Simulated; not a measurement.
# MnO (Fm-3m): which magnetic order lies lowest

Program: an electronic-structure code. Level of theory: DFT PBE, scalar-relativistic, plane waves, PAW. These are calculated values, not measurements.

## 1. The starting structure

Symmetry: Fm-3m, No. 225, cubic system. Conventional cell: a = 4.440 Å, b = 4.440 Å, c = 4.440 Å, α = 90.00°, β = 90.00°, γ = 90.00°. Mn (site symmetry m-3m) is surrounded by 6 O at 2.22 Å. Around O (site symmetry m-3m) lie 6 Mn at 2.22 Å.

Coordinates:

```
CELL_PARAMETERS angstrom
0.00000 2.22003 2.22003
2.22003 0.00000 2.22003
2.22003 2.22003 0.00000
ATOMIC_POSITIONS crystal
Mn 0.00000 0.00000 0.00000
O 0.50000 0.50000 0.50000
```

An earlier run at PBE left this cell at 10.942 Å³/atom and -0.06 GPa (14×14×14 mesh).

## 2. Ferromagnetic, larger cell

input.yaml

```yaml
crystal:
  lattice:
    - [0.0, 2.2200320392, 2.2200320392]
    - [2.2200320392, 0.0, 2.2200320392]
    - [4.4400640784, 2.2200320392, -2.2200320392]
  atoms:
    - { symbol: Mn, position: [0.0, 0.0, 0.0], spin: 5.0 }
    - { symbol: O, position: [0.75, 0.5, 0.25] }
    - { symbol: Mn, position: [0.5, 0.0, 0.5], spin: 5.0 }
    - { symbol: O, position: [1.25, 0.5, 0.75] }
basis:
  ecutwfc: 420
  ecutrho_ratio: 4
kpoints:
  mp_grid: { grid: [14, 14, 14] }
hamiltonian:
  xc: pbe
scf:
  occupations: { method: gaussian, width: 0.05 }
  lower_state_search: "off"
output:
  forces: true
  stress: true
  eigenvalues: true
  populations: true
magnetization:
  spin_polarized: true
```

The run is started by

```
$ dft run input.yaml --threads 2 --pin off --max-ram 5120MiB --backend cpu --events-out ev --progress --plain --runs-dir out
```

Q: Estimate wall time and peak memory on 2 threads of Arm Neoverse V1, shared host.

About 29 s, with a peak of 0.73 GiB.
